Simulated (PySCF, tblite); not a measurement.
**C3H11AsBN: geometry, infrared bands and NMR shifts**


Computed with tblite 0.8.0 and PySCF 2.14.0, with density-fitted response routines of our own, on a single molecule in the gas phase. Atoms are numbered from 0 throughout.

### Step 1. The molecule as given

17 atoms, charge 0, multiplicity 1; geometry from: force field or distance geometry start.

Bonds of the start (Å): N0–B1 1.51, B1–As2 2.01, B1–C3 1.57, C3–C4 1.51, C4–C5 1.53, C5–C3 1.49, N0–H6 1.03, N0–H7 1.05, B1–H8 1.21, As2–H9 1.59, As2–H10 1.58, As2–H11 1.54, C3–H12 1.13, C4–H13 1.10, C4–H14 1.09, C5–H15 1.09, C5–H16 1.12.

### Step 2. Geometry optimisation with GFN2-xTB

The job: settings as JSON, then the geometry in Å.

```
{"job": {"kind": "relax", "xc": "GFN2-xTB", "basis": "xTB"}, "charge": 0, "multiplicity": 1}
N     -0.583900     2.025800     0.425000
B     -0.456800     0.544800     0.697100
As    -1.941200    -0.413400    -0.266400
C      0.996200     0.010700     0.412400
C      1.189100    -1.427600     0.010700
C      1.480700    -0.292700    -0.965900
H      0.008000     2.347100    -0.359100
H     -0.325900     2.549500     1.296900
H     -0.639100     0.393300     1.885200
H     -3.197000    -0.409600     0.703400
H     -2.432800     0.370400    -1.550200
H     -1.672200    -1.894800    -0.612600
H      1.774900     0.489900     1.068100
H      2.022500    -1.931500     0.519700
H      0.345300    -2.040600    -0.314500
H      0.842900    -0.141700    -1.830800
H      2.582200    -0.167400    -1.128900
```

Command:

```bash
$ OMP_NUM_THREADS=1 python probes_run.py task.json out
```

One launch serves the whole session: the jobs run in the order shown.

Log:

```text
step      E/eV     max force
  0    -502.41367    1.960
  1    -502.67343    1.373
  2    -502.93740    1.131
  3    -503.10831    1.071
  4    -503.25546    1.040
  5    -503.35752    0.800
  6    -503.43664    0.787
  7    -503.48419    0.782
  8    -503.54311    0.854
  9    -503.60536    0.934
 10    -503.68588    1.075
 11    -503.78529    1.086
 12    -503.88239    1.199
 13    -503.97284    0.749
 14    -504.01629    1.394
 15    -504.09145    0.621
 16    -504.11879    0.479
 17    -504.20041    0.793
 18    -504.23273    0.834
 19    -504.29227    0.705
 20    -504.32377    0.424
 21    -504.35909    0.309
 22    -504.37640    0.685
 23    -504.38128    0.492
 24    -504.39076    0.239
 25    -504.39661    0.271
 26    -504.40617    0.233
 27    -504.41243    0.191
 28    -504.41896    0.207
 29    -504.42298    0.195
 30    -504.42676    0.162
 31    -504.43122    0.149
 32    -504.43609    0.190
 33    -504.44032    0.178
 34    -504.44408    0.151
 35    -504.44724    0.129
 36    -504.44989    0.104
 37    -504.45191    0.084
 38    -504.45299    0.067
 39    -504.45350    0.053
 40    -504.45379    0.036
 41    -504.45404    0.031
 42    -504.45426    0.039
 43    -504.45448    0.053
 44    -504.45477    0.051
 45    -504.45519    0.053
 46    -504.45574    0.056
 47    -504.45638    0.062
 48    -504.45710    0.076
 49    -504.45795    0.076
 50    -504.45895    0.073
 51    -504.46010    0.083
 52    -504.46146    0.102
 53    -504.46340    0.132
 54    -504.46624    0.189
 55    -504.46981    0.197
 56    -504.47326    0.139
 57    -504.47579    0.113
 58    -504.47702    0.208
 59    -504.47880    0.112
 60    -504.48073    0.120
 61    -504.48373    0.141
 62    -504.48611    0.149
 63    -504.48831    0.140
 64    -504.49022    0.113
 65    -504.49160    0.099
 66    -504.49251    0.082
 67    -504.49379    0.094
 68    -504.49476    0.083
 69    -504.49565    0.064
 70    -504.49635    0.066
 71    -504.49704    0.087
 72    -504.49839    0.111
 73    -504.50063    0.149
 74    -504.50309    0.137
 75    -504.50505    0.097
 76    -504.50606    0.120
 77    -504.50723    0.085
 78    -504.50812    0.075
 79    -504.51033    0.069
 80    -504.51144    0.085
 81    -504.51316    0.081
 82    -504.51407    0.061
 83    -504.51476    0.089
 84    -504.51558    0.083
 85    -504.51670    0.108
 86    -504.51790    0.083
 87    -504.51891    0.073
 88    -504.51971    0.075
 89    -504.52054    0.090
 90    -504.52184    0.112
 91    -504.52293    0.131
 92    -504.52403    0.109
 93    -504.52524    0.120
 94    -504.52693    0.098
 95    -504.53146    0.156
 96    -504.53433    0.138
 97    -504.53642    0.118
 98    -504.53758    0.153
 99    -504.53854    0.097
100    -504.53965    0.079
101    -504.54051    0.074
102    -504.54145    0.066
103    -504.54220    0.063
104    -504.54282    0.079
105    -504.54339    0.048
106    -504.54390    0.041
107    -504.54415    0.029
108    -504.54434    0.029
109    -504.54445    0.027
110    -504.54459    0.025
111    -504.54475    0.026
112    -504.54495    0.028
113    -504.54521    0.039
114    -504.54554    0.051
115    -504.54594    0.047
116    -504.54636    0.048
117    -504.54684    0.052
118    -504.54747    0.057
119    -504.54842    0.072
120    -504.54936    0.134
121    -504.55062    0.156
122    -504.55167    0.126
123    -504.55268    0.123
124    -504.55300    0.075
125    -504.55347    0.047
126    -504.55406    0.052
127    -504.55442    0.055
128    -504.55481    0.061
129    -504.55524    0.065
130    -504.55575    0.044
131    -504.55665    0.055
132    -504.55722    0.067
133    -504.55799    0.067
134    -504.55878    0.083
135    -504.55969    0.104
136    -504.56117    0.091
137    -504.56296    0.120
138    -504.56386    0.095
139    -504.56447    0.092
140    -504.56497    0.055
141    -504.56533    0.056
142    -504.56587    0.048
143    -504.56634    0.049
144    -504.56674    0.036
145    -504.56695    0.033
146    -504.56709    0.028
147    -504.56719    0.033
148    -504.56730    0.037
149    -504.56747    0.054
150    -504.56763    0.051
151    -504.56784    0.034
152    -504.56802    0.033
153    -504.56817    0.037
154    -504.56830    0.035
155    -504.56849    0.035
156    -504.56869    0.031
157    -504.56889    0.022
158    -504.56909    0.026
159    -504.56933    0.025
160    -504.56965    0.032
161    -504.57001    0.038
162    -504.57017    0.050
163    -504.56967    0.161
164    -504.57060    0.048
165    -504.57073    0.040
166    -504.57107    0.026
167    -504.57124    0.031
168    -504.57143    0.029
169    -504.57160    0.032
170    -504.57177    0.029
171    -504.57191    0.027
172    -504.57204    0.025
173    -504.57215    0.020
174    -504.57225    0.023
175    -504.57234    0.020
176    -504.57245    0.022
177    -504.57256    0.021
178    -504.57267    0.022
179    -504.57279    0.021
180    -504.57291    0.021
181    -504.57301    0.020
182    -504.57308    0.017
183    -504.57312    0.010
```

The steps of the relaxation: (not every step is listed)

| step | energy from step 0 (eV) | largest force (eV/Å) |
| --- | --- | --- |
| 0 | 0.0000 | 1.9596 |
| 1 | -0.2598 | 1.3725 |
| 2 | -0.5237 | 1.1313 |
| 3 | -0.6946 | 1.0708 |
| 4 | -0.8418 | 1.0395 |
| 5 | -0.9438 | 0.7996 |
| 6 | -1.0230 | 0.7866 |
| 7 | -1.0705 | 0.7817 |
| 8 | -1.1294 | 0.8544 |
| 25 | -1.9829 | 0.2710 |
| 42 | -2.0406 | 0.0392 |
| 59 | -2.0651 | 0.1121 |
| 76 | -2.0924 | 0.1200 |
| 93 | -2.1116 | 0.1204 |
| 110 | -2.1309 | 0.0245 |
| 127 | -2.1407 | 0.0548 |
| 144 | -2.1531 | 0.0364 |
| 161 | -2.1563 | 0.0375 |
| 178 | -2.1590 | 0.0221 |
| 179 | -2.1591 | 0.0212 |
| 180 | -2.1592 | 0.0206 |
| 181 | -2.1593 | 0.0200 |
| 182 | -2.1594 | 0.0175 |
| 183 | -2.1594 | 0.0096 |

Close pairs (by a distance rule), those that changed most:

| bond | before (Å) | after (Å) | change (Å) |
| --- | --- | --- | --- |
| B1–As2 | 2.012 | 4.554 | +2.542 |
| N0–B1 | 1.511 | 1.381 | -0.130 |
| As2–H9 | 1.587 | 1.497 | -0.090 |
| As2–H10 | 1.582 | 1.499 | -0.083 |
| As2–H11 | 1.545 | 1.491 | -0.054 |
| N0–H7 | 1.049 | 1.005 | -0.044 |
| C5–H16 | 1.121 | 1.080 | -0.041 |
| C3–H12 | 1.125 | 1.085 | -0.040 |

The final coordinates are the input of the step that follows.

### Step 3. Vibrational analysis with GFN2-xTB

The job: settings as JSON, then the geometry in Å.

```
{"job": {"kind": "ir", "xc": "GFN2-xTB", "basis": "xTB"}, "charge": 0, "multiplicity": 1}
N     -0.549930     1.439869     0.845394
B      0.754956     1.314636     1.279012
As    -2.217752    -0.760233    -1.478037
C      1.682529     0.203417     0.681499
C      1.136166    -1.158378     0.313822
C      1.561088    -0.226357    -0.763326
H     -0.951718     0.838008     0.139067
H     -1.195748     2.131576     1.185133
H      1.146389     2.055430     2.100676
H     -2.702503    -1.295950    -0.166845
H     -3.167613     0.389667    -1.327279
H     -3.286326    -1.532365    -2.175229
H      2.698849     0.175308     1.061479
H      1.747180    -2.025437     0.518106
H      0.075207    -1.333636     0.455074
H      0.795304     0.243111    -1.370005
H      2.466925    -0.446636    -1.308450
```

Log:

```text
mode    cm-1     km/mol
  1      50.6      0.78
  2      54.1      2.87
  3      70.7      0.47
  4      81.5      0.42
  5     118.5      0.03
  6     122.6      0.39
  7     148.1      0.40
  8     213.3      1.54
  9     239.7      0.02
 10     482.4      0.43
 11     567.7      3.34
 12     596.2    157.22
 13     756.8      1.20
 14     799.6     33.92
 15     815.2      0.29
 16     870.4     14.82
 17     876.9      9.67
 18     935.8      0.03
 19    1007.1    211.06
 20    1018.5     22.64
 21    1029.0     19.84
 22    1034.4     94.23
 23    1037.4    107.51
 24    1058.5      8.69
 25    1059.9      3.72
 26    1091.1     54.67
 27    1118.9      0.51
 28    1164.6      0.25
 29    1260.0      4.92
 30    1351.0     13.94
 31    1383.5    134.50
 32    1437.4      0.24
 33    1482.7      6.80
 34    1523.8     95.74
 35    1948.8    816.30
 36    1965.1    641.98
 37    2000.7    625.13
 38    2607.9    198.74
 39    3017.0     30.31
 40    3023.6      6.42
 41    3032.8    131.41
 42    3077.4     26.13
 43    3089.0     77.97
 44    3402.1      2.56
 45    3512.2      0.18
```

The strongest bands and the atoms that carry them (share of the mass-weighted mode):

| cm⁻¹ | km/mol | atoms |
| --- | --- | --- |
| 596 | 157.2 | H6 52 %, N0 20 %, H7 17 % |
| 1007 | 211.1 | H11 32 %, H10 31 %, H9 27 % |
| 1384 | 134.5 | B1 47 %, C3 14 %, H7 11 % |
| 1949 | 816.3 | H10 89 % |
| 1965 | 642.0 | H9 88 % |
| 2001 | 625.1 | H11 97 % |
| 2608 | 198.7 | H8 92 % |
| 3033 | 131.4 | H12 53 %, H15 25 %, H14 10 % |

The optimised geometry no longer has the bonds of the starting formula, so what follows describes that rearranged structure.

### Step 4. NMR shieldings: PBE0/pcSseg-1

The job, as its differences from that of step 3:

```diff
@@ -1,2 +1,2 @@
-{"job": {"kind": "ir", "xc": "GFN2-xTB", "basis": "xTB"}, "charge": 0, "multiplicity": 1}
+{"job": {"kind": "nmr", "xc": "PBE0", "basis": "pcSseg-1"}, "charge": 0, "multiplicity": 1}
 N     -0.549930     1.439869     0.845394
```

Method: GIAO PBE0/pcSseg-1 NMR shielding, non-relativistic, gas phase.

Log:

```text
coarse grid: 60368 points
cycle   1  E = -2435.5644185058  dE = -3.423e-01  |g| = 7.881e-01  |ddm| = 3.456e+00
cycle   2  E = -2435.5587947847  dE =  5.624e-03  |g| = 6.670e-01  |ddm| = 8.280e-01
cycle   3  E = -2435.6235631885  dE = -6.477e-02  |g| = 1.268e-01  |ddm| = 5.280e-01
cycle   4  E = -2435.6267976786  dE = -3.234e-03  |g| = 3.709e-02  |ddm| = 1.091e-01
cycle   5  E = -2435.6270464870  dE = -2.488e-04  |g| = 8.167e-03  |ddm| = 2.498e-02
cycle   6  E = -2435.6270606540  dE = -1.417e-05  |g| = 1.996e-03  |ddm| = 7.994e-03
cycle   7  E = -2435.6270615577  dE = -9.037e-07  |g| = 4.133e-04  |ddm| = 1.796e-03
final grid: 127992 points
cycle   8  E = -2435.6270707435  dE = -6.459e-08  |g| = 5.013e-04  |ddm| = 1.923e-03
cycle   9  E = -2435.6270707193  dE =  2.417e-08  |g| = 6.442e-04  |ddm| = 1.021e-03
cycle  10  E = -2435.6270707921  dE = -7.273e-08  |g| = 5.534e-05  |ddm| = 4.907e-04
cycle  11  E = -2435.6270707928  dE = -6.826e-10  |g| = 1.494e-05  |ddm| = 5.747e-05
converged SCF energy = -2435.6270707928

GIAO shielding tensors (ppm)
atom      isotropic    diamagn.    paramagn.     s11        s22        s33       span
  0 N      159.499     320.685    -161.185     62.370    198.260    217.868    155.498
  1 B       58.908     194.013    -135.105     11.583     45.303    119.838    108.255
  2 As    1990.862    2876.360    -885.498   1891.604   2032.769   2048.213    156.608
  3 C      183.507     255.418     -71.911    144.661    181.100    224.761     80.100
  4 C      175.335     251.766     -76.432    146.691    169.862    209.451     62.761
  5 C      175.389     252.135     -76.746    147.441    169.849    208.876     61.435
  6 H       28.549      34.872      -6.323     19.737     27.106     38.804     19.067
  7 H       27.747      30.392      -2.645     22.207     25.662     35.372     13.165
  8 H       26.371      29.606      -3.234     25.421     25.494     28.199      2.778
  9 H       29.639      29.515       0.123     22.619     24.799     41.497     18.878
 10 H       29.797      28.877       0.920     22.142     24.771     42.478     20.336
 11 H       29.511      27.858       1.652     21.998     22.956     43.578     21.580
 12 H       31.443      31.523      -0.080     24.466     27.437     42.425     17.959
 13 H       30.952      30.783       0.169     24.557     26.835     41.464     16.907
 14 H       31.305      33.389      -2.084     24.981     28.582     40.353     15.372
 15 H       31.066      32.429      -1.364     25.101     28.753     39.344     14.243
 16 H       30.938      30.607       0.331     24.642     26.717     41.456     16.814
```

Run time: 61 s. Hardware: 1 thread of Arm Neoverse N1, shared host; peak memory 0.96 GiB.

Shifts follow as δ = σ(reference) − σ, with reference shieldings (ppm) from runs at the same level and on the same kind of geometry: 1H TMS 31.72, 13C TMS 186.9, 15N NH3 267.7, 11B BF3·OEt2 100.1, 75As AsH3 1989. The references are single molecules in the gas phase, so shifts against H2O, NH3, PH3, H3PO4 or CFCl3 are not on the usual liquid scales and can be off by tens of ppm. Shifts against hydride references such as AlH4− lie on their own scale. Each atom is listed at this fixed geometry, with no averaging over motion; a spectrum would average atoms that exchange fast.

| atoms | σ (ppm) | δ (ppm) |
| --- | --- | --- |
| C4 | 175.3 | 11.6 |
| C5 | 175.4 | 11.5 |
| C3 | 183.5 | 3.4 |
| H8 | 26.37 | 5.35 |
| H7 | 27.75 | 3.97 |
| H6 | 28.55 | 3.17 |
| H11 | 29.51 | 2.21 |
| H9 | 29.64 | 2.08 |
| H10 | 29.80 | 1.92 |
| H16 | 30.94 | 0.78 |
| H13 | 30.95 | 0.76 |
| H15 | 31.07 | 0.65 |
| H14 | 31.30 | 0.41 |
| H12 | 31.44 | 0.27 |
| N0 | 159.5 | 108.2 |
| B1 | 58.9 | 41.2 |
| As2 | 1991 | -2 |

Charges from the same density, by scheme (e):

| atoms | Mulliken | IAO | Hirshfeld | ESP fit |
| --- | --- | --- | --- | --- |
| N0 | -0.46 | -0.52 | -0.23 | -0.71 |
| B1 | 0.32 | 0.12 | 0.13 | 0.25 |
| As2 | -0.20 | 0.06 | 0.14 | 0.00 |
| C3 | -0.44 | -0.28 | -0.12 | -0.10 |
| C4 | -0.22 | -0.27 | -0.09 | -0.45 |
| C5 | -0.21 | -0.27 | -0.09 | -0.29 |

Mayer bond orders: N0–B1 1.39, B1–As2 0.00, B1–C3 0.95, C3–C4 0.94, C4–C5 0.99, C5–C3 0.94.

Ring of atoms C3, C4, C5: NICS(0) -44.8, NICS(1) -8.4, NICS(1)zz -26.1 ppm (means of both faces).

In rings of three or four atoms NICS is ruled by the nearby σ bonds, so it says little on aromaticity.

Orbitals, density, ELF and potential are computed afterwards from the orbital file.

Frontier orbitals at PBE0/pcSseg-1, with the share of their density that lies nearest to each atom:

| orbital | energy (eV) | lies on |
| --- | --- | --- |
| HOMO | -7.74 | N0 33 %; C3 22 %; C4, C5 about 10 % each |
| LUMO | 0.14 | H11 27 %; As2 27 %; H6 18 % |

ELF in a plane through or near 9 of the atoms.

Ten even steps from ' ' (0.00) to '@' (1.00):
```
                                                        
                                                        
                                                        
              ..++%%==    ==@@@@..                      
              ##@@@@%%..  ##@@@@++                      
            ..@@@@@@@@==::##@@@@::                      
              %%@@@@%%::%%::==++..    ::++++..          
                --**  ##%%++##@@##    ##@@@@##..        
              ....##@@##--::%%@@--  ::##@@@@**..        
          ..%%@@%%==--##::    ..  ==--::==++::          
          --@@@@@@======..      ++**..**::==++==..      
          ..@@@@@@++++****--    ####::**::@@@@@@%%      
            ..::..  ::##@@**..  ++%%##--**@@@@@@%%      
                    ..--**++..  ::####++==%%@@@@==      
                        ....      ::--....::--::        
                                                        
                                                        
                                                        
                                                        
                                                        
```
The map spans 13.3 Å across and 10.6 Å up, centred on the molecule. Atoms in the plane (x, y in Å): N0 (-0.1, 1.8), B1 (-1.4, 1.4), As2 (2.7, -0.6), C3 (-1.8, -0.1), H6 (0.7, 1.1), H7 (0.3, 2.7), H8 (-2.2, 2.3), H11 (4.1, -1.1), H12 (-2.9, -0.3).

On the surface of density 0.002 e/bohr³ the electrostatic potential runs from -0.68 V near N0 to 1.45 V near H7.

### Step 5. Results

| quantity | value |
| --- | --- |
| strongest single infrared mode (GFN2-xTB) | 1949 cm⁻¹, 816 km/mol |
| zero-point energy (GFN2-xTB) | 82.2 kcal/mol |
| 13C shifts against TMS (PBE0/pcSseg-1) | 11.6, 11.5, 3.4 ppm |
| 1H shifts against TMS (PBE0/pcSseg-1) | 5.35, 3.97, 3.17, 2.21, 2.08, 1.92, 0.78, 0.76, 0.65, 0.41, 0.27 ppm |
| 15N shifts against NH3 (PBE0/pcSseg-1) | 108.2 ppm |
| 11B shifts against BF3·OEt2 (PBE0/pcSseg-1) | 41.2 ppm |
| 75As shifts against AsH3 (PBE0/pcSseg-1) | -2 ppm |
| surface potential, least and greatest | -0.68 V and 1.45 V |

**Reading.** The optimisation took 183 steps and gained 2.159 eV; among the close pairs (by a distance rule), B1–As2 changed most, from 2.012 to 4.554 Å. No mode is imaginary among the 45: a minimum at this level. The strongest single mode, at 1949 cm⁻¹, moves mainly H10. GFN2-xTB is a fitted tight-binding method: band positions and strengths are rough. Its intensities can rank the bands wrongly. The structure rearranged or came apart on optimisation; the results belong to the end geometry, not to the formula as drawn. Shifts at one fixed geometry are not the observed spectrum, which averages over the motion. Spin-orbit coupling is left out, which matters for shieldings and couplings at and beside the heavy atoms.
